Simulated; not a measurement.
# SnPbSe2: the cost of one run

Program: an electronic-structure code. Level of theory: reference: DFT, HSE06, plane waves, PAW. These are calculated values, not measurements.

1 further run of the same task is left out (for a known fault of the program).

### 1 The structure to begin with

The structure is trigonal, space group R-3m (No. 166). Conventional cell: a = 4.313 Å, b = 4.313 Å, c = 21.142 Å, α = 90.00°, β = 90.00°, γ = 120.00°. Sn (site symmetry -3m) has 6 Se at 3.02 Å as nearest neighbours. Pb (site symmetry -3m) has 6 Se at 3.08 Å as nearest neighbours. Se (site symmetry 3m) is surrounded by 3 Sn at 3.02 Å and 3 Pb at 3.08 Å.

Coordinates:

```
CELL_PARAMETERS angstrom
2.15650 1.24505 7.04746
-2.15650 1.24505 7.04746
0.00000 -2.49011 7.04746
ATOMIC_POSITIONS crystal
Sn 0.00000 0.00000 0.00000
Pb 0.50000 0.50000 0.50000
Se 0.25267 0.25267 0.25267
Se 0.74733 0.74733 0.74733
```

### 2 Reference

input.yaml reads:

```yaml
crystal:
  lattice:
    - [2.1564975612, 1.2450544474, 7.0474587459]
    - [-2.1564975612, 1.2450544474, 7.0474587459]
    - [0.0, -2.4901088949, 7.0474587459]
  atoms:
    - { symbol: Sn, position: [1.0, 0.0, 0.0] }
    - { symbol: Pb, position: [0.5, 0.5, 0.5] }
    - { symbol: Se, position: [0.2526657272, 0.2526657272, 0.2526657272] }
    - { symbol: Se, position: [0.7473342728, 0.7473342728, 0.7473342728] }
kpoints:
  mp_grid: { grid: [4, 4, 4] }
hamiltonian:
  xc: hse06
scf:
  occupations: { method: fermi_dirac, width: 0.02 }
  n_extra_bands: 5
output:
  forces: true
  stress: true
  eigenvalues: true
```

The run is started by

```
$ dft run input.yaml --threads 4 --pin off --max-ram 3686MiB --backend cpu --events-out ev --progress --plain --runs-dir out
```

What time and memory should one allow on 4 threads of Arm Neoverse V2, shared host?

About 27 s, with a peak of 2.2 GiB.
